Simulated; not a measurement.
# ThS (rocksalt): a single-point run

Wanted: a converged single-point run for ThS (rocksalt), and a check of what comes out. The structure is shown as the input types it.

Computed with an electronic-structure code (DFT PBEsol, scalar-relativistic, plane waves, PAW, unless a step's input says otherwise).

4 further runs of the same task are left out: 4 set aside as unsound or not needed.

### 1 The structure to begin with

It takes space group Fm-3m (No. 225, cubic). The conventional cell has a = 5.651 Å, b = 5.651 Å, c = 5.651 Å, α = 90.00°, β = 90.00°, γ = 90.00°. Around Th (site symmetry m-3m) lie 6 S at 2.83 Å. S (site symmetry m-3m) is surrounded by 6 Th at 2.83 Å.

As a file:

```cif
data_structure
_symmetry_space_group_name_H-M 'Fm-3m'
_symmetry_Int_Tables_number 225
_cell_length_a 5.6514
_cell_length_b 5.6514
_cell_length_c 5.6514
_cell_angle_alpha 90.000
_cell_angle_beta 90.000
_cell_angle_gamma 90.000
_cell_volume 180.50
loop_
_atom_site_label
_atom_site_type_symbol
_atom_site_symmetry_multiplicity
_atom_site_Wyckoff_symbol
_atom_site_fract_x
_atom_site_fract_y
_atom_site_fract_z
_atom_site_occupancy
Th1 Th 4 b 0.50000 0.00000 0.00000 1
S1 S 4 a 0.00000 0.00000 0.00000 1
```

### 2 The run

The input, input.yaml:

```yaml
crystal:
  lattice:
    - [0.0, 2.8256976211, 2.8256976211]
    - [2.8256976211, 0.0, 2.8256976211]
    - [2.8256976211, 2.8256976211, 0.0]
  atoms:
    - { symbol: Th, position: [0.5, 0.5, 0.5] }
    - { symbol: S, position: [0.0, 0.0, 0.0] }
basis:
  ecutwfc: 420
  ecutrho_ratio: 0
kpoints:
  mp_grid: { grid: [10, 10, 10] }
hamiltonian:
  xc: pbesol
scf:
  occupations: { method: gaussian, width: 0.05 }
  max_iter: 100
output:
  forces: true
  stress: true
```

Run with:

```sh
> dft run input.yaml --threads 4 --pin off --max-ram 4096MiB --backend cpu --events-out ev --progress --plain --runs-dir out
```

The program printed:

```text
Error: invalid value for `basis.ecutrho_ratio`: must be in [1, 1024]; got 0
```

It took 0.2 s on 4 threads, shared host; peak memory 0.09 GiB.

### 3 Reading the log

Nothing was computed: the input was turned down at the start. It says: «invalid value for `basis.ecutrho_ratio`: must be in [1, 1024]; got 0»

Look at the input: basis.ecutrho_ratio is 0. The number typed is not permitted for that setting.

Remedy: set basis.ecutrho_ratio to 4.

### 4 Again, with the input mended

Other changes include scf.max_iter, output requests.

Edit input.yaml of step 2 so:

```diff
@@ -10,3 +10,3 @@
   ecutwfc: 420
-  ecutrho_ratio: 0
+  ecutrho_ratio: 4
 kpoints:
@@ -17,3 +17,2 @@
   occupations: { method: gaussian, width: 0.05 }
-  max_iter: 100
 output:
@@ -21 +20,2 @@
   stress: true
+  eigenvalues: true
```

Run with:

```sh
> dft run input.yaml --threads 4 --pin off --max-ram 4096MiB --backend cpu --events-out ev --progress --plain --runs-dir out
```

The main lines of its log:

```text
[...]
Basis set: ecut = 420 eV, 893 PW (Γ), exchange–correlation on 54×54×54 points (8 copies of the dense FFT grid, shifted against one another)
[...]
k-points: 47 of 1000
[...]
SCF iter   1: F=—  HF=-13944.942608 eV  |F-HF|=—  |Δ(HF+E_count)|=         —  Δρ=3.47e-3  dr2=5.37e-3  ethr=1.77e-3  ⟨swp⟩=4.7  Hψ=3143  notcnv=0
preconditioner: auto → none  [insulator: Δε(μ)=0.115 eV  Ē_g=11.904 eV  σ=0.050 eV  W_gap=0.71  n_scr=14 (ndim 8)  ℏωp=22.1 eV  f_vac=0.000  D(μ)=1.14/eV (n_scr^D=8)  ε∞_Penn≈4.5]
SCF iter   2: F=—  HF=-13944.940905 eV  |F-HF|=—  |Δ(HF+E_count)|=   1.70e-3  Δρ=1.49e-3  dr2=6.86e-4  ethr=2.98e-5  ⟨swp⟩=2.4  Hψ=1369  notcnv=0
[...]
SCF iter   5: F=—  HF=-13944.941060 eV  |F-HF|=—  |Δ(HF+E_count)|=   4.88e-6  Δρ=5.65e-5  dr2=4.87e-7  ethr=8.46e-8  ⟨swp⟩=2.1  Hψ=898  notcnv=0
SCF iter   6: F=-13944.941060 eV  HF=-13944.941060 eV  |F-HF|=4.22e-9  |Δ(HF+E_count)|=   6.30e-7  Δρ=6.63e-6  dr2=9.12e-9  ethr=5.56e-10  ⟨swp⟩=5.9  Hψ=2958  notcnv=0
[...]
SCF converged after 6 iterations
Free energy (F): -13944.941060 eV
[...]
E sigma→0 (E₀):  -13944.940352 eV
[...]
Fermi energy:    15.324839 eV
[...]
  P = ⅓ Tr σ = 0.0765 GPa (0.765 kbar)
[...]
```

It took 1.2 s on 4 threads of an Arm CPU, shared host; peak memory 0.35 GiB.

### 5 What came out

| quantity | value |
| --- | --- |
| first try | refused |
| cause | value out of range |
| second try | converged, 6 SCF cycles |
| energy (zero set by the potentials) | -13944.9411 eV |
| pressure | 0.08 GPa |
| gap on the mesh | none (metal on this mesh) |
| largest force | 0.000 eV/Å |

**Reading.** With the input mended the run converges in 6 SCF cycles.
